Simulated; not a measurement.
# Co2Si6Ni: further runs on a relaxed guess

Aim: for this structure of Co2Si6Ni, compute bands, density of states and charges, tighten the relaxation, test it by its phonons and get its elastic tensor.

Computed with an electronic-structure code (DFT PBE, scalar-relativistic, plane waves, PAW, unless a step's input says otherwise).

1 further run of the same task is left out (set aside as unsound or not needed). Runs told in other sessions of the task aren't counted.

## 1. Starting point

The structure is tetragonal, space group I4/mmm (No. 139). Conventional cell: a = 3.799 Å, b = 3.799 Å, c = 16.139 Å, α = 90.00°, β = 90.00°, γ = 90.00°. Around Co (site symmetry 4mm) lie 8 Si at 2.30 to 2.33 Å. Around Si (site symmetry -4m2) lie 4 Co at 2.33 Å and 6 Si at 2.66 to 2.69 Å. Si (site symmetry 2mm) has 2 Co at 2.30 Å and 2 Ni at 2.35 Å in its first shell of neighbours. Around Ni (site symmetry 4/mmm) lie 8 Si at 2.35 Å.

As a file:

```
Co Si Ni
1.0
    -1.89927    1.89927    8.06968
     1.89927   -1.89927    8.06968
     1.89927    1.89927   -8.06968
Co Si Ni
2 6 1
Direct
  0.66589 0.66589 0.00000
  0.33411 0.33411 0.00000
  0.75000 0.25000 0.50000
  0.41462 0.91462 0.50000
  0.08538 0.58538 0.50000
  0.91462 0.41462 0.50000
  0.58538 0.08538 0.50000
  0.25000 0.75000 0.50000
  0.00000 0.00000 0.00000
```

It is the end of an earlier relaxation with the same method, from a generated guess; it needn't be the stable form of this composition. At a tolerance of 0.05 Å it has space group I4/mmm (No. 139); it has 12.94 Å³/atom, an uncorrected energy of -0.46 eV/atom over the elements.

## 2. Static run: bands, density of states and charges

File input.yaml:

```yaml
crystal:
  lattice:
    - [-1.899272794, 1.899272794, 8.0696783575]
    - [1.899272794, -1.899272794, 8.0696783575]
    - [1.899272794, 1.899272794, -8.0696783575]
  atoms:
    - { symbol: Co, position: [0.6658935087, 0.6658935087, 0.0] }
    - { symbol: Co, position: [0.3341064913, 0.3341064913, 0.0] }
    - { symbol: Si, position: [0.75, 0.25, 0.5] }
    - { symbol: Si, position: [0.4146158177, 0.9146158177, 0.5] }
    - { symbol: Si, position: [0.0853841823, 0.5853841823, 0.5] }
    - { symbol: Si, position: [0.9146158177, 0.4146158177, 0.5] }
    - { symbol: Si, position: [0.5853841823, 0.0853841823, 0.5] }
    - { symbol: Si, position: [0.25, 0.75, 0.5] }
    - { symbol: Ni, position: [0.0, 0.0, 0.0] }
basis:
  ecutwfc: 420
kpoints:
  mp_grid: { grid: [14, 14, 14] }
  band_path:
    path:
      - [[0.0, 0.0, 0.0], [0.0, 0.0, 0.5], [0.25, 0.25, 0.25], [0.0, 0.5, 0.0], [0.0, 0.0, 0.0], [0.5, 0.5, -0.5], [0.26384848, 0.73615152, -0.26384848]]
      - [[-0.26384848, 0.26384848, 0.26384848], [0.0, 0.0, 0.0]]
      - [[0.0, 0.0, 0.5], [-0.02769697, 0.02769697, 0.5]]
      - [[0.5, 0.5, -0.02769697], [0.5, 0.5, -0.5]]
    npoints: 14
hamiltonian:
  xc: pbe
scf:
  occupations: { method: gaussian, width: 0.1 }
  n_extra_bands: 22
output:
  forces: true
  stress: true
  eigenvalues: true
  populations: true
  dos: { projected: true, de: 0.02, nscf_kmesh: { grid: [17, 17, 17] } }
  bader: true
  write_density: true
  write_potential: true
  elf: true
  volumetric_format: npy
```

The run is started by

```bash
> dft run input.yaml --threads 4 --pin off --max-ram 8192MiB --backend cpu --events-out ev --progress --plain --runs-dir out
```

The log of the run:

```text
Warning: RAYON_NUM_THREADS=4 ignored (pool sized by the plan → 4); use --threads N
basis.fft_grid_basis auto: the FFT boxes are laid along the combinations [[1, -1, 0], [0, 1, 0], [1, 0, 1]] of the cell's own vectors, 5.372, 8.505 and 3.799 Å long. The dense box has 36×60×27 points. Along the cell's own vectors, as sized, it would have 60×60×60, 3.70 times as many. Of the 16 symmetry operations that the crystal satisfies within crystal.symmetry.tolerance (time reversal apart; of a slab, those that keep its plane) the dense box along the cell's own vectors carries 16, and the one as laid loses 14 of those. basis.fft_grid_basis: typed keeps the cell's own vectors: state it where this run's energies or levels are differenced outside the engine with another run's, or held beside a run that keeps those vectors. Those combinations have planes normal to reciprocal vector 3, as the cell's own vectors have. Each planar average written beside output.write_density, output.write_potential has a row for each plane of the box: 27. The volumetric files lie along those combinations, not along the cell's own vectors: a cube or XSF file states them, and fields.json those of NumPy files.
scf.n_extra_bands = 22 over 38 filled bands (N_el = 76.0): the run solves 60 bands
Engine: dft, x86_64-unknown-linux-gnu
Pseudopotentials: kind: paw
Pseudopotential: Co, paw, valence charge 17, recommended cutoff 420 eV (normal), Co.paw
Pseudopotential: Si, paw, valence charge 4, recommended cutoff 420 eV (normal), Si.paw
Pseudopotential: Ni, paw, valence charge 18, recommended cutoff 420 eV (normal), Ni.paw
Functional definition: PBE
  parameter kappa = 0.804
  parameter beta = 0.06672455060314922
  exchange = pbe_x(kappa = kappa, mu = beta*pi^2/3)
  correlation = pbe_c(beta = beta)
Crystal: 9 atoms, lattice volume = 116.437 Å³
Basis set: ecut = 420 eV, 2287 PW (Γ), FFT grids on a1−a2, a2, a1+a3, exchange–correlation on 72×120×54 points (8 copies of the dense FFT grid, shifted against one another)
Bands: 60, of which v1, the nominal top of the filled ones, is band 38 counted from 1 (37 counted from 0)
Symmetry: 16 space group operations
Space group: I4/mmm (ITA 139), of the structure as read, at distance tolerance 4.9e-5 Å
k-points: 244 of 2744
Non-local potential: Co, projectors of the file, l = 0: 3, l = 1: 2, l = 2: 3, l = 3: 1
Non-local potential: Si, projectors of the file, l = 0: 2, l = 1: 2, l = 2: 2
Non-local potential: Ni, projectors of the file, l = 0: 3, l = 1: 2, l = 2: 3, l = 3: 1
PAW form: soft (Blöchl's): semilocal exchange-correlation on the pseudo side does not see the compensation charge
PAW one-centre angular grid: Co, 590 points (default); XC on 64 Gauss nodes
PAW one-centre angular grid: Si, 110 points (default); XC on 64 Gauss nodes
PAW one-centre angular grid: Ni, 590 points (default); XC on 64 Gauss nodes
Initial density: superposition of atomic densities (neutral atoms: chi_scale 0, normalization atom), corrected by the library's trained network
Initial wavefunctions: pseudopotential atomic-orbital guess
Functional: x = pbe(κ = 0.804, μ = 0.2195149727645171), c = pbe(β = 0.06672455060314922)
SCF iter   1: F=—  HF=-19911.025907 eV  |F-HF|=—  |Δ(HF+E_count)|=         —  Δρ=7.75e-3  dr2=7.17e-2  ethr=1.77e-3  ⟨swp⟩=5.4  Hψ=60426  notcnv=0  defer=1541
preconditioner: auto → Kerker (q_TF=auto, 2.541 Å⁻¹)  [metal: Δε(μ)=0.002 eV  Ē_g=10.153 eV  σ=0.100 eV  W_gap=0.01  n_scr=34 (ndim 8)  ℏωp=24.8 eV  f_vac=0.002  D(μ)=2.27/eV (n_scr^D=12)]
SCF iter   2: F=—  HF=-19911.020432 eV  |F-HF|=—  |Δ(HF+E_count)|=   5.48e-3  Δρ=4.40e-3  dr2=2.96e-2  ethr=9.43e-5  ⟨swp⟩=1.0  Hψ=16836  notcnv=0  defer=1830
SCF iter   3: F=—  HF=-19911.017555 eV  |F-HF|=—  |Δ(HF+E_count)|=   2.88e-3  Δρ=1.80e-3  dr2=2.50e-3  ethr=3.89e-5  ⟨swp⟩=2.1  Hψ=14207  notcnv=0  defer=1830
SCF iter   4: F=—  HF=-19911.017529 eV  |F-HF|=—  |Δ(HF+E_count)|=   2.68e-5  Δρ=5.94e-4  dr2=6.81e-4  ethr=3.28e-6  ⟨swp⟩=2.0  Hψ=14382  notcnv=0  defer=1830
SCF iter   5: F=—  HF=-19911.017504 eV  |F-HF|=—  |Δ(HF+E_count)|=   2.43e-5  Δρ=1.39e-4  dr2=9.93e-5  ethr=8.96e-7  ⟨swp⟩=2.3  Hψ=14641  notcnv=0  defer=1830
SCF iter   6: F=—  HF=-19911.017497 eV  |F-HF|=—  |Δ(HF+E_count)|=   7.58e-6  Δρ=1.40e-4  dr2=3.17e-5  ethr=1.31e-7  ⟨swp⟩=2.3  Hψ=16187  notcnv=0  defer=1830
SCF iter   7: F=—  HF=-19911.017498 eV  |F-HF|=—  |Δ(HF+E_count)|=   9.17e-7  Δρ=2.94e-5  dr2=9.87e-7  ethr=4.18e-8  ⟨swp⟩=2.4  Hψ=15369  notcnv=0  defer=1830
SCF iter   8: F=—  HF=-19911.017498 eV  |F-HF|=—  |Δ(HF+E_count)|=   1.76e-7  Δρ=1.98e-5  dr2=3.06e-7  ethr=1.30e-9  ⟨swp⟩=2.0  Hψ=16701  notcnv=0  defer=1830
SCF iter   9: F=-19911.017498 eV  HF=-19911.017498 eV  |F-HF|=1.14e-8  |Δ(HF+E_count)|=   6.05e-9  Δρ=4.32e-6  dr2=2.06e-8  ethr=1.32e-10  ⟨swp⟩=16.4  Hψ=107612  notcnv=0
SCF 1 converged in 9 iterations: F = -19911.017498 eV  dr2 = 2.06e-8
NSCF: frozen V_eff on 130 k-points
NSCF: frozen V_eff on 405 k-points
SCF converged after 9 iterations
Free energy (F): -19911.017498 eV
Harris-Foulkes:  -19911.017498 eV  (|F-HF|=1.14e-8)
Internal energy: -19911.006251 eV  (E = F + TS)
E sigma→0 (E₀):  -19911.011874 eV
Entropy (-TS):   -0.011246 eV (-1.250 meV/atom)
Fermi energy:    12.905116 eV
--- Per-component energies (eV) ---
  E_band       = -914.672024
  E_kinetic    = 1465.121961
  E_local      = -13101.946915  (includes V_loc(G=0)·N_el)
  E_nonlocal   = 1680.255289
  E_hartree    = 5687.532518
  E_xc         = -747.403739
  E_vxc        = -818.980439  (∫ρ·V_xc dr)
  E_paw        = -7733.521310  (= ΣΔE_a)
  E_vpaw       = -1514.184694  (= ΣTr[D̂ρ^β])
  E_aug_tail   = 0.000971  (compensation charges beyond the density's cutoff)
  E_ewald      = -7161.045028
  E_smearing   = -0.011246  (= −TS)
  E_closure    = -0.000000  (closes the sum)
  Σ components = -19911.017498   (vs F -19911.017498, Δ=0.00e0)
--- Forces (eV/Å), atoms counted from 1 ---
  atom   1  Co     0.00000000    -0.00000000    -0.00058491
  atom   2  Co    -0.00000000     0.00000000     0.00058491
  atom   3  Si    -0.00000000    -0.00000000     0.00000000
  atom   4  Si    -0.00000000    -0.00000000     0.00241829
  atom   5  Si    -0.00000000     0.00000000    -0.00241829
  atom   6  Si     0.00000000    -0.00000000     0.00241829
  atom   7  Si    -0.00000000     0.00000000    -0.00241829
  atom   8  Si     0.00000000     0.00000000     0.00000000
  atom   9  Ni     0.00000000     0.00000000     0.00000000
  max |Σ_I F_I| component: 1.73e-18 eV/Å
--- Stress (GPa, compression-positive) ---
        0.004637      -0.000000       0.000000
       -0.000000       0.004637       0.000000
       -0.000000      -0.000000      -0.015661
  P = ⅓ Tr σ = -0.0021 GPa (-0.021 kbar)
--- Band table (eV; the first three rows and the last of 244) ---
  k-point 0: bands = ["-91.2317", "-81.9809", "-81.9809", "-51.6389", "-51.6232", "-51.6232", "-45.2959", "-45.2959", "-45.2955", "-45.2955", "-45.2897", "-45.2886", "-0.3820", "1.7054", "1.8567", "6.6552", "6.7092", "7.9281", "7.9822", "8.3692", "8.3692", "8.5193", "8.8082", "8.8082", "8.8958", "8.8958", "10.0982", "10.2818", "11.0453", "11.0529", "11.0529", "11.2151", "11.2761", "11.4593", "11.6138", "11.6138", "13.3778", "13.4634", "14.2129", "15.3873", "15.7160", "15.8584", "15.8584", "15.9449", "16.0325", "16.0325", "16.0555", "18.3055", "18.3494", "18.3494", "20.4019", "20.4019", "20.4634", "20.6698", "20.6698", "20.7280", "20.7596", "20.7602", "21.1029", "21.1510"]
  k-point 1: bands = ["-91.2317", "-81.9809", "-81.9809", "-51.6389", "-51.6232", "-51.6232", "-45.2959", "-45.2959", "-45.2956", "-45.2955", "-45.2896", "-45.2886", "-0.2794", "1.8003", "1.9509", "6.4020", "6.4370", "7.9705", "8.0144", "8.2747", "8.3549", "8.5129", "8.6045", "8.7737", "9.0029", "9.0246", "10.0821", "10.2798", "10.6402", "10.9993", "11.0167", "11.0469", "11.2811", "11.5487", "11.8553", "11.8917", "13.4729", "13.6901", "14.4109", "14.6884", "14.8023", "15.6238", "15.7283", "16.0315", "16.1104", "17.3348", "17.3672", "17.4563", "18.4297", "18.4737", "19.0054", "19.1558", "20.1564", "20.4334", "20.5176", "20.7813", "20.8213", "21.7758", "22.1532", "22.2457"]
  k-point 2: bands = ["-91.2317", "-81.9809", "-81.9809", "-51.6389", "-51.6233", "-51.6233", "-45.2961", "-45.2960", "-45.2958", "-45.2957", "-45.2895", "-45.2886", "0.0272", "2.0831", "2.2314", "5.8616", "5.8774", "7.8831", "7.8942", "7.9142", "8.3422", "8.3647", "8.5290", "8.5922", "9.3467", "9.3474", "9.9314", "10.2876", "10.3150", "10.7244", "10.9857", "11.0318", "11.2667", "11.4001", "12.0843", "12.2811", "13.5100", "13.5864", "13.6472", "14.4109", "14.6549", "15.0132", "16.4412", "16.5444", "16.5943", "16.8655", "17.5973", "17.6801", "18.6349", "18.6577", "19.0727", "19.0729", "19.5870", "19.9200", "20.7864", "20.8312", "21.0626", "22.5178", "22.5709", "23.0888"]
  k-point 243: bands = ["-91.2317", "-81.9809", "-81.9809", "-51.6389", "-51.6232", "-51.6232", "-45.2959", "-45.2959", "-45.2955", "-45.2955", "-45.2897", "-45.2886", "0.1487", "0.1956", "3.6552", "5.5067", "6.2637", "7.7224", "7.7823", "8.3557", "8.3557", "8.7411", "8.7411", "9.0620", "9.0620", "9.6489", "10.1041", "10.2602", "10.4697", "10.4697", "10.7288", "11.0095", "11.3064", "13.0744", "13.0744", "13.2164", "13.4398", "13.4398", "13.8657", "13.8964", "13.9107", "14.1301", "15.3763", "16.3123", "16.3376", "17.1905", "17.2985", "18.8133", "18.8133", "18.9117", "18.9117", "19.5374", "19.5374", "19.5826", "19.5826", "20.7464", "20.9812", "21.2659", "22.1592", "22.1592"]
--- Löwdin populations: 9 sites ---
  site symbol       q [e]
     0     Co     16.7055
     1     Co     16.7055
     2     Si      3.9678
     3     Si      4.0201
     4     Si      4.0201
     5     Si      4.0201
     6     Si      4.0201
     7     Si      3.9678
     8     Ni     17.5180
  spilling = 0.013878 (of n_electrons = 76.000000)
--- Bader charges: 9 sites ---
  site symbol  charge [e]  shift [e]
     0     Co     -0.9619     0.0027
     1     Co     -0.9619     0.0027
     2     Si      0.4712     0.0010
     3     Si      0.4790     0.0031
     4     Si      0.4790     0.0031
     5     Si      0.4790     0.0031
     6     Si      0.4790     0.0031
     7     Si      0.4712     0.0010
     8     Ni     -0.9345     0.0092
  estimated error of the sums over rays = 4.0e-4 e
```

It took 4.5 min on 4 threads of Intel Xeon at 2.50GHz (Skylake/Cascade Lake), shared host; peak memory 2 GiB.

By site:

| atom | Löwdin electrons | Bader charge (e) | Bader volume (Å³) |
| --- | --- | --- | --- |
| Co1 | 16.71 | -0.96 | 13.2 |
| Co2 | 16.71 | -0.96 | 13.2 |
| Si3 | 3.97 | +0.47 | 12.7 |
| Si4 | 4.02 | +0.48 | 12.8 |
| Si5 | 4.02 | +0.48 | 12.8 |
| Si6 | 4.02 | +0.48 | 12.8 |
| Si7 | 4.02 | +0.48 | 12.8 |
| Si8 | 3.97 | +0.47 | 12.7 |
| Ni9 | 17.52 | -0.93 | 13.4 |

The Löwdin counts miss 1.06 of the 76 electrons, which the atomic orbitals do not span, so they are no charges.

From bands.tsv, the levels nearest the Fermi level at the path's corners, in eV from the Fermi level:

```tsv
point	band 35	band 36	band 37	band 38	band 39	band 40	band 41	band 42
Γ	-1.29	-1.29	0.47	0.56	1.31	2.48	2.81	2.95
X	-2.10	-1.62	-1.60	-1.42	-1.01	1.03	1.69	2.27
P	-2.10	-1.66	-1.60	-1.46	-1.00	1.24	1.24	2.86
N	-1.17	-0.71	-0.71	-0.33	-0.08	1.80	2.28	2.52
Γ	-1.29	-1.29	0.47	0.56	1.31	2.48	2.81	2.95
M	0.17	0.31	0.54	0.54	0.96	0.99	1.01	1.23
S	-0.99	-0.73	-0.52	-0.32	-0.22	1.79	2.23	2.41
S0	-0.99	-0.73	-0.52	-0.32	-0.22	1.79	2.23	2.41
Γ	-1.29	-1.29	0.47	0.56	1.31	2.48	2.81	2.95
X	-2.10	-1.62	-1.60	-1.42	-1.01	1.03	1.69	2.27
R	-2.08	-1.60	-1.60	-1.40	-1.00	1.06	1.70	2.27
G	-2.08	-1.60	-1.60	-1.40	-1.00	1.06	1.70	2.27
M	0.17	0.31	0.54	0.54	0.96	0.99	1.01	1.23
```

Counts of states by energy window (eV from the Fermi level), total and by projection:

| from | to | total | Co 3d | Si 3s | Si 3p | Ni 3d |
| --- | --- | --- | --- | --- | --- | --- |
| -8 | -7 | 2.12 | 0.20 | 1.01 | 0.72 | 0.12 |
| -7 | -6 | 2.35 | 0.29 | 0.66 | 1.09 | 0.19 |
| -6 | -5 | 2.81 | 0.36 | 0.33 | 1.66 | 0.32 |
| -5 | -4 | 6.78 | 1.34 | 0.27 | 3.33 | 1.61 |
| -4 | -3 | 6.85 | 2.02 | 0.20 | 2.46 | 1.96 |
| -3 | -2 | 9.91 | 4.35 | 0.14 | 1.39 | 3.63 |
| -2 | -1 | 8.63 | 5.79 | 0.17 | 1.47 | 0.72 |
| -1 | 0 | 4.47 | 1.84 | 0.16 | 1.82 | 0.29 |
| 0 | 1 | 1.52 | 0.33 | 0.22 | 0.65 | 0.13 |
| 1 | 2 | 3.65 | 0.92 | 1.09 | 1.04 | 0.32 |
| 2 | 3 | 3.22 | 0.55 | 0.79 | 1.24 | 0.13 |
| 3 | 4 | 5.38 | 0.72 | 0.56 | 2.71 | 0.19 |
| 4 | 5 | 4.23 | 0.33 | 0.52 | 2.14 | 0.09 |
| 5 | 6 | 4.64 | 0.22 | 0.38 | 2.32 | 0.06 |

A further 32 or so states lie below the table's range.

The maps below are laid out on this run's own conventional cell (a, b, c = 3.799, 3.799, 16.139 Å).

Density in a lattice plane of the grid's cell (edges 3.80 and 16.14 Å, at 0.000 of the third edge), which holds Co and Si and Ni.

Ten even steps from '0' (0.03 e/Å³) to '9' (60.44 e/Å³):
```
000000
000000
000000
000000
000000
100000
500000
000000
000000
000000
000000
000000
500000
100000
000000
000000
000000
000000
000000
900000
```
Columns run along the first of these edges and rows up along the second, over one cell in 6 and 20 even steps from the bottom left corner. Atoms in the plane (fractional): Co at (0.00, 0.67), Co at (0.00, 0.33), Si at (0.50, 0.75), Si at (0.50, 0.41), Si at (0.50, 0.09), Si at (0.50, 0.91), Si at (0.50, 0.59), Si at (0.50, 0.25), Ni at (0.00, 0.00).

ELF in the same plane.

Ten even steps from ' ' (0.01) to '@' (0.93):
```
::--##==##--
::==------==
    ==##==  
  ..==**==..
::++======++
++::##**##::
@@--++##++--
::==**--**==
..::======::
    ==**==  
..::======::
::==**--**==
@@--++##++--
++::##**##::
::++======++
  ..==**==..
    ==##==  
::==------==
::--##==##--
##::==**==::
```
Columns run along the first of these edges and rows up along the second, over one cell in 6 and 20 even steps from the bottom left corner. Atoms in the plane (fractional): Co at (0.00, 0.67), Co at (0.00, 0.33), Si at (0.50, 0.75), Si at (0.50, 0.41), Si at (0.50, 0.09), Si at (0.50, 0.91), Si at (0.50, 0.59), Si at (0.50, 0.25), Ni at (0.00, 0.00).

Both are smooth fields of the valence electrons: close to the nuclei they are not physical.

Outside the cores ELF peaks at 0.77 on the Si–Co line, 0.9 Å from Si; 0.75 on the Si–Ni line, 0.9 Å from Si.

(Part 1 of 3 ends here.)
